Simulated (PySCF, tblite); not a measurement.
# C6H10F2GeO: geometry, infrared bands and NMR shifts

Aim: predict the infrared bands and NMR shifts of C6H10F2GeO (`FC[C@@H](F)O[C@@H]1C=C[CH2][GeH2]1`).

Programs: tblite 0.8.0 and PySCF 2.14.0, with density-fitted response routines of our own. Each step states its level of theory. These are calculated values for one molecule in the gas phase, unless marked as measured. Atoms are numbered from 0 throughout.

### Step 1. The molecule as given

20 atoms, charge 0, multiplicity 1; geometry from: force field or distance geometry start.

Bonds of the start (Å): F0–C1 1.39, C1–C2 1.51, C2–F3 1.40, C2–O4 1.38, O4–C5 1.39, C5–C6 1.47, C6–C7 1.27, C7–C8 1.47, C8–Ge9 1.97, Ge9–C5 1.96, C1–H10 1.10, C1–H11 1.10, C2–H12 1.10, C5–H13 1.12, C6–H14 1.13, C7–H15 1.13, C8–H16 1.12, C8–H17 1.11, Ge9–H18 1.53, Ge9–H19 1.54.

### Step 2. Geometry optimisation with GFN2-xTB

What the job is given:

```
{"job": {"kind": "relax", "xc": "GFN2-xTB", "basis": "xTB"}, "charge": 0, "multiplicity": 1}
F      4.226800    -0.363000     0.425300
C      3.193800     0.205200    -0.310500
C      2.014600     0.266900     0.622900
F      2.420600     1.081900     1.679900
O      0.871700     0.770700     0.029600
C     -0.188900    -0.125300     0.119900
C     -0.816800    -0.417400    -1.176100
C     -2.074800    -0.549700    -1.271400
C     -2.947400    -0.419300    -0.093500
Ge    -1.734600     0.672100     1.014200
H      3.533400     1.216700    -0.588700
H      3.026200    -0.454700    -1.179900
H      1.775700    -0.724500     1.039000
H      0.111200    -1.056100     0.659500
H     -0.145400    -0.517500    -2.078300
H     -2.573400    -0.781500    -2.260600
H     -3.165900    -1.382700     0.428800
H     -3.886700     0.134300    -0.298000
H     -1.864600     2.172600     0.734800
H     -1.780500     0.282100     2.500100
```

Launch:

```bash
$ OMP_NUM_THREADS=1 python probes_run.py task.json out
```

This one command runs all jobs of the session in turn.

Output:

```text
step      E/eV     max force
  0    -906.91501    5.077
  1    -907.10945    4.231
  2    -907.29512    0.937
  3    -907.34299    0.690
  4    -907.38950    0.906
  5    -907.43530    0.587
  6    -907.46173    0.436
  7    -907.48971    0.395
  8    -907.50786    0.432
  9    -907.52075    0.250
 10    -907.52876    0.235
 11    -907.53493    0.180
 12    -907.53996    0.213
 13    -907.54414    0.173
 14    -907.54765    0.141
 15    -907.55046    0.114
 16    -907.55272    0.109
 17    -907.55480    0.100
 18    -907.55698    0.111
 19    -907.55941    0.131
 20    -907.56208    0.122
 21    -907.56480    0.120
 22    -907.56734    0.117
 23    -907.56980    0.135
 24    -907.57247    0.130
 25    -907.57567    0.132
 26    -907.57962    0.128
 27    -907.58450    0.137
 28    -907.59052    0.186
 29    -907.59770    0.168
 30    -907.60535    0.192
 31    -907.61271    0.205
 32    -907.62072    0.199
 33    -907.62888    0.357
 34    -907.63255    0.279
 35    -907.64459    0.239
 36    -907.65515    0.217
 37    -907.67333    0.178
 38    -907.68470    0.256
 39    -907.69574    0.341
 40    -907.71134    0.432
 41    -907.73647    0.329
 42    -907.75162    0.305
 43    -907.76555    0.325
 44    -907.78123    0.361
 45    -907.80317    0.397
 46    -907.83673    0.392
 47    -907.85834    0.299
 48    -907.87000    0.364
 49    -907.87963    0.219
 50    -907.88541    0.163
 51    -907.88910    0.141
 52    -907.89202    0.144
 53    -907.89502    0.146
 54    -907.89859    0.175
 55    -907.90171    0.157
 56    -907.90346    0.089
 57    -907.90447    0.074
 58    -907.90550    0.093
 59    -907.90670    0.081
 60    -907.90774    0.074
 61    -907.90843    0.052
 62    -907.90895    0.056
 63    -907.90957    0.062
 64    -907.91029    0.057
 65    -907.91094    0.059
 66    -907.91147    0.051
 67    -907.91202    0.071
 68    -907.91275    0.087
 69    -907.91361    0.077
 70    -907.91447    0.060
 71    -907.91522    0.060
 72    -907.91595    0.056
 73    -907.91669    0.051
 74    -907.91735    0.051
 75    -907.91784    0.044
 76    -907.91823    0.040
 77    -907.91858    0.037
 78    -907.91891    0.041
 79    -907.91919    0.035
 80    -907.91944    0.035
 81    -907.91967    0.038
 82    -907.91985    0.034
 83    -907.91998    0.025
 84    -907.92009    0.020
 85    -907.92019    0.025
 86    -907.92032    0.027
 87    -907.92048    0.032
 88    -907.92067    0.034
 89    -907.92089    0.034
 90    -907.92112    0.034
 91    -907.92132    0.031
 92    -907.92149    0.033
 93    -907.92165    0.033
 94    -907.92183    0.033
 95    -907.92204    0.038
 96    -907.92222    0.036
 97    -907.92235    0.027
 98    -907.92244    0.028
 99    -907.92253    0.025
100    -907.92266    0.037
101    -907.92280    0.036
102    -907.92290    0.022
103    -907.92296    0.016
104    -907.92301    0.017
105    -907.92306    0.021
106    -907.92311    0.019
107    -907.92316    0.019
108    -907.92319    0.011
109    -907.92321    0.010
110    -907.92323    0.011
111    -907.92325    0.015
112    -907.92327    0.013
113    -907.92330    0.012
114    -907.92333    0.011
115    -907.92335    0.013
116    -907.92337    0.013
117    -907.92340    0.014
118    -907.92342    0.012
119    -907.92344    0.009
```

Along the way: (not every step is listed)

```
step  energy from step 0 (eV)  largest force (eV/Å)
   0                   0.0000                5.0766
   1                  -0.1944                4.2315
   2                  -0.3801                0.9372
   3                  -0.4280                0.6903
   4                  -0.4745                0.9060
   5                  -0.5203                0.5873
   6                  -0.5467                0.4361
   7                  -0.5747                0.3948
   8                  -0.5928                0.4319
  18                  -0.6420                0.1111
  28                  -0.6755                0.1859
  38                  -0.7697                0.2556
  48                  -0.9550                0.3638
  58                  -0.9905                0.0928
  68                  -0.9977                0.0869
  78                  -1.0039                0.0408
  88                  -1.0057                0.0340
  98                  -1.0074                0.0283
 108                  -1.0082                0.0111
 114                  -1.0083                0.0114
 115                  -1.0083                0.0135
 116                  -1.0084                0.0127
 117                  -1.0084                0.0144
 118                  -1.0084                0.0121
 119                  -1.0084                0.0088
```

Distances of close pairs at the start and the end, largest changes first:

```
   bond  before (Å)  after (Å)  change (Å)
  C6–C7       1.269      1.325      +0.056
 C7–H15       1.132      1.081      -0.051
 C5–Ge9       1.956      2.006      +0.050
 C6–H14       1.129      1.079      -0.050
  O4–C5       1.391      1.436      +0.045
Ge9–H18       1.532      1.499      -0.032
Ge9–H19       1.537      1.505      -0.032
  C2–O4       1.383      1.352      -0.031
```

The next job starts from the end point, and lists it.

### Step 3. Vibrational analysis with GFN2-xTB

What the job is given:

```
{"job": {"kind": "ir", "xc": "GFN2-xTB", "basis": "xTB"}, "charge": 0, "multiplicity": 1}
F      4.328565    -0.014286     0.469901
C      3.250226     0.671795    -0.013773
C      1.949557     0.052849     0.494400
F      1.394855     0.897378     1.477825
O      1.069486    -0.084100    -0.522381
C     -0.185387    -0.639565    -0.099121
C     -1.039264    -0.942277    -1.289464
C     -2.328900    -0.641991    -1.255090
C     -2.927939     0.002973    -0.041700
Ge    -1.324426     0.626048     0.961610
H      3.336701     1.708036     0.323888
H      3.278735     0.612824    -1.104788
H      2.145112    -0.890947     1.035913
H      0.029175    -1.572418     0.446455
H     -0.564452    -1.403155    -2.141983
H     -2.979896    -0.860594    -2.089876
H     -3.485977    -0.738160     0.534673
H     -3.637783     0.778673    -0.327407
H     -0.981647     2.060452     0.690798
H     -1.331887     0.387143     2.447084
```

Output:

```text
mode    cm-1     km/mol
  1     -20.4      6.48
  2      41.4      0.56
  3      82.2      0.52
  4     111.5      5.84
  5     134.1      1.96
  6     209.6      7.93
  7     244.7      8.34
  8     287.4      0.32
  9     354.7     10.13
 10     373.7      5.90
 11     400.2     27.66
 12     459.5      4.64
 13     488.0     45.18
 14     524.5      8.02
 15     575.1     56.06
 16     604.6     28.79
 17     613.8     47.27
 18     627.4     85.69
 19     731.9     44.50
 20     759.4     27.06
 21     780.9     21.63
 22     796.4     56.64
 23     819.4    218.15
 24     898.0      1.25
 25     978.9     25.63
 26     985.3     17.01
 27    1021.4     19.51
 28    1041.6     24.29
 29    1070.2     59.81
 30    1073.6     53.74
 31    1089.8      6.73
 32    1117.8     25.00
 33    1158.6    112.01
 34    1178.5     11.94
 35    1200.3     56.93
 36    1209.0      4.83
 37    1252.4     23.85
 38    1268.2     21.25
 39    1295.9     10.62
 40    1314.7      0.79
 41    1337.4      8.77
 42    1410.1      6.77
 43    1443.6      5.99
 44    1695.5     20.67
 45    1948.7    257.49
 46    2033.8    459.82
 47    2805.2     69.83
 48    2829.5     42.58
 49    2940.8     31.28
 50    2974.7     10.80
 51    2980.9      7.44
 52    2983.1     28.11
 53    3061.2     36.60
 54    3086.7     56.64
```

Which atoms move in the most intense modes:

```
cm⁻¹  km/mol                        atoms
 627    85.7   H18 37 %, O4 15 %, C5 13 %
 819   218.2           H18 43 %, H19 34 %
1070    59.8             C1 38 %, F0 24 %
1159   112.0   C2 31 %, O4 29 %, H11 15 %
1200    56.9  H10 40 %, H11 32 %, C2 12 %
1949   257.5           H19 72 %, H18 26 %
2034   459.8           H18 72 %, H19 26 %
2805    69.8                     H13 93 %
```

### Step 4. Nuclear shieldings: PBE0/pcSseg-1

Same as in step 3 but for these lines:

```diff
@@ -1,2 +1,2 @@
-{"job": {"kind": "ir", "xc": "GFN2-xTB", "basis": "xTB"}, "charge": 0, "multiplicity": 1}
+{"job": {"kind": "nmr", "xc": "PBE0", "basis": "pcSseg-1"}, "charge": 0, "multiplicity": 1}
 F      4.328565    -0.014286     0.469901
```

Method: GIAO PBE0/pcSseg-1 NMR shielding, non-relativistic, gas phase.

Output:

```text
coarse grid: 79000 points
cycle   1  E = -2585.2843939613  dE =  7.311e-01  |g| = 1.173e+00  |ddm| = 4.101e+00
cycle   2  E = -2585.1554972184  dE =  1.289e-01  |g| = 1.446e+00  |ddm| = 1.429e+00
cycle   3  E = -2585.4393190906  dE = -2.838e-01  |g| = 1.528e-01  |ddm| = 9.186e-01
cycle   4  E = -2585.4426613304  dE = -3.342e-03  |g| = 6.005e-02  |ddm| = 1.075e-01
cycle   5  E = -2585.4430938542  dE = -4.325e-04  |g| = 9.242e-03  |ddm| = 4.055e-02
cycle   6  E = -2585.4431072457  dE = -1.339e-05  |g| = 4.498e-03  |ddm| = 1.076e-02
cycle   7  E = -2585.4431108683  dE = -3.623e-06  |g| = 9.825e-04  |ddm| = 3.848e-03
final grid: 168424 points
cycle   8  E = -2585.4431762123  dE =  2.477e-07  |g| = 1.610e-03  |ddm| = 3.261e-03
cycle   9  E = -2585.4431750099  dE =  1.202e-06  |g| = 2.841e-03  |ddm| = 3.667e-03
cycle  10  E = -2585.4431767692  dE = -1.759e-06  |g| = 1.596e-04  |ddm| = 2.361e-03
cycle  11  E = -2585.4431767753  dE = -6.035e-09  |g| = 3.299e-05  |ddm| = 1.833e-04
cycle  12  E = -2585.4431767755  dE = -1.764e-10  |g| = 6.876e-06  |ddm| = 2.791e-05
converged SCF energy = -2585.4431767755

GIAO shielding tensors (ppm)
atom      isotropic    diamagn.    paramagn.     s11        s22        s33       span
  0 F      425.555     465.778     -40.222    387.530    400.875    488.261    100.731
  1 C       94.656     245.581    -150.925     70.060     79.428    134.479     64.419
  2 C       65.345     238.321    -172.976     45.166     73.809     77.060     31.894
  3 F      316.769     479.026    -162.257    252.339    330.295    367.671    115.332
  4 O      223.664     400.983    -177.320    165.298    237.210    268.482    103.184
  5 C      104.812     248.383    -143.571     74.775     90.625    149.035     74.260
  6 C       47.165     253.663    -206.498    -58.556     64.320    135.731    194.288
  7 C       45.150     255.375    -210.225    -62.845     48.942    149.352    212.197
  8 C      167.606     253.925     -86.319    149.203    162.090    191.525     42.321
  9 Ge    1423.226    2755.666   -1332.440   1284.869   1425.138   1559.672    274.803
 10 H       26.583      27.987      -1.404     22.761     28.009     28.979      6.218
 11 H       26.824      28.726      -1.902     22.494     28.144     29.834      7.340
 12 H       25.766      29.821      -4.055     23.003     24.771     29.524      6.522
 13 H       27.028      32.128      -5.100     23.368     27.501     30.214      6.846
 14 H       25.280      31.500      -6.220     22.696     26.172     26.974      4.278
 15 H       25.345      29.954      -4.608     22.536     26.475     27.025      4.489
 16 H       29.908      29.768       0.140     25.094     26.943     37.687     12.592
 17 H       29.913      29.727       0.186     24.914     27.198     37.627     12.713
 18 H       27.471      30.233      -2.762     20.358     24.060     37.995     17.637
 19 H       27.046      29.950      -2.904     20.204     22.683     38.252     18.048
```

It took 73 s on 1 thread of Arm Neoverse V1, shared host; peak memory 1.1 GiB.

Shifts follow as δ = σ(reference) − σ, with reference shieldings (ppm) from runs at the same level and on the same kind of geometry: ¹H TMS 31.72, ¹³C TMS 186.9, ¹⁹F CFCl3 170.9, ¹⁷O H2O 336.1, ⁷³Ge GeMe4 1331. The references are single molecules in the gas phase, so shifts against H2O, NH3, PH3, H3PO4 or CFCl3 are not on the usual liquid scales and can be off by tens of ppm.

```
atoms                                                  environment  σ (ppm)  δ (ppm)
   C7                                                    alkene CH     45.1    141.8
   C6                                                    alkene CH     47.2    139.8
   C2                                     sp3 CH bonded to F and O     65.3    121.6
   C1                                          sp3 CH2 bonded to F     94.7     92.3
   C5                            allylic sp3 CH bonded to Ge and O    104.8     82.1
   C8                                 allylic sp3 CH2 bonded to Ge    167.6     19.3
  H14                                     hydrogen on an alkene CH    25.28     6.44
  H15                                     hydrogen on an alkene CH    25.35     6.37
  H12                      hydrogen on an sp3 CH bonded to F and O    25.77     5.95
  H10                           hydrogen on an sp3 CH2 bonded to F    26.58     5.13
  H11                           hydrogen on an sp3 CH2 bonded to F    26.82     4.89
  H13             hydrogen on an allylic sp3 CH bonded to Ge and O    27.03     4.69
  H19  hydrogen on a germanium bonded to 2 C, in a 5-membered ring    27.05     4.67
  H18  hydrogen on a germanium bonded to 2 C, in a 5-membered ring    27.47     4.25
  H16                  hydrogen on an allylic sp3 CH2 bonded to Ge    29.91     1.81
  H17                  hydrogen on an allylic sp3 CH2 bonded to Ge    29.91     1.80
   F3                                    fluorine on an sp3 carbon    316.8   -145.8
   F0                                    fluorine on an sp3 carbon    425.6   -254.6
   O4                                                 ether oxygen    223.7    112.4
  Ge9           germanium bonded to 2 C, 2 H, in a 5-membered ring     1423      -92
```

The run also stored atomic charges by several schemes (e):

```
atoms  Mulliken    IAO  Hirshfeld  ESP fit
   F0     -0.34  -0.32      -0.12    -0.25
   C1      0.19   0.03       0.02     0.09
   C2      0.38   0.34       0.12     0.42
   F3     -0.35  -0.34      -0.10    -0.30
   O4     -0.48  -0.37      -0.13    -0.44
   C5     -0.21  -0.16      -0.04     0.35
   C6     -0.06  -0.17      -0.07    -0.41
   C7     -0.15  -0.14      -0.04    -0.04
   C8     -0.44  -0.52      -0.16    -0.29
  Ge9      0.49   0.62       0.32     0.27
```

Mayer bond orders: F0–C1 0.89, C1–C2 0.98, C2–F3 0.83, C2–O4 1.04, O4–C5 0.80, C5–C6 0.99, C6–C7 1.90, C7–C8 1.01, C8–Ge9 0.92, Ge9–C5 0.85.

Ring of atoms C5, C6, C7, C8, Ge9: NICS(0) -2.6, NICS(1) -3.4, NICS(1)zz -1.2 ppm (means of both faces).

Orbitals, density, ELF and potential are computed afterwards from the orbital file.

Frontier orbitals at PBE0/pcSseg-1, with the share of their density that lies nearest to each atom:

```
orbital  energy (eV)                                          lies on
   HOMO        -7.25         C6, C7 about 20 % each; C5 12 %; O4 12 %
   LUMO         0.11  C6, C7 about 28 % each; H14, H15 about 7 % each
```

ELF in a plane through or near 9 of the atoms.

Ten even steps from '0' (0.00) to '9' (1.00):
```
0000000000000000000000000000
0000000000000000000000000000
0000000000000000000000000000
0000000000000001100000000000
0000000000000013310000000000
0000000003420024421000000000
0000000028874022314210000000
0000000007785017418543100000
0000001313641133439355200000
0002433487332276246635200000
0004766167576645127961000000
0003542661363548582162000000
0001210660488125383598200000
0000000540264038743999800000
0000000000000089940599400000
0000000000000199940032000000
0000000000000038710000000000
0000000000000000000000000000
0000000000000000000000000000
0000000000000000000000000000
```
The map spans 13.8 Å across and 10.2 Å up, centred on the molecule. Atoms in the plane (x, y in Å): C1 (-3.3, -0.2), F3 (-1.7, 1.5), O4 (-1.0, -0.7), C6 (1.3, -1.4), C7 (2.5, -1.0), C8 (2.9, 0.4), Ge9 (1.1, 1.3), H14 (1.0, -2.4), H15 (3.3, -1.7).

On the surface of density 0.002 e/bohr³ the electrostatic potential runs from -0.91 V near O4 to 0.94 V near H12.

### Step 5. Summary of results

```
                                 quantity                                                           value
strongest single infrared mode (GFN2-xTB)                                           2034 cm⁻¹, 460 km/mol
             zero-point energy (GFN2-xTB)                                                   89.6 kcal/mol
   ¹³C shifts against TMS (PBE0/pcSseg-1)                       141.8, 139.8, 121.6, 92.3, 82.1, 19.3 ppm
    ¹H shifts against TMS (PBE0/pcSseg-1)  6.44, 6.37, 5.95, 5.13, 4.89, 4.69, 4.67, 4.25, 1.81, 1.80 ppm
 ¹⁹F shifts against CFCl3 (PBE0/pcSseg-1)                                              -145.8, -254.6 ppm
   ¹⁷O shifts against H2O (PBE0/pcSseg-1)                                                       112.4 ppm
⁷³Ge shifts against GeMe4 (PBE0/pcSseg-1)                                                         -92 ppm
    surface potential, least and greatest                                              -0.91 V and 0.94 V
```

What this shows: Relaxing lowered the energy by 1.008 eV in 119 steps; the close pair that moved most is C6–C7, from 1.269 to 1.325 Å. The lowest mode is imaginary (20i cm⁻¹), so the xTB geometry is not a minimum. The strongest single mode, at 2034 cm⁻¹, moves mainly H18. Unscaled tight-binding wavenumbers are off by several per cent, some by more. Its intensities can rank the bands wrongly. At PBE0/pcSseg-1: The widest tensor belongs to Ge9: span 275 ppm, with a paramagnetic part of -1332 ppm. Spin-orbit coupling is left out, which matters for shieldings and couplings at and beside the heavy atoms.
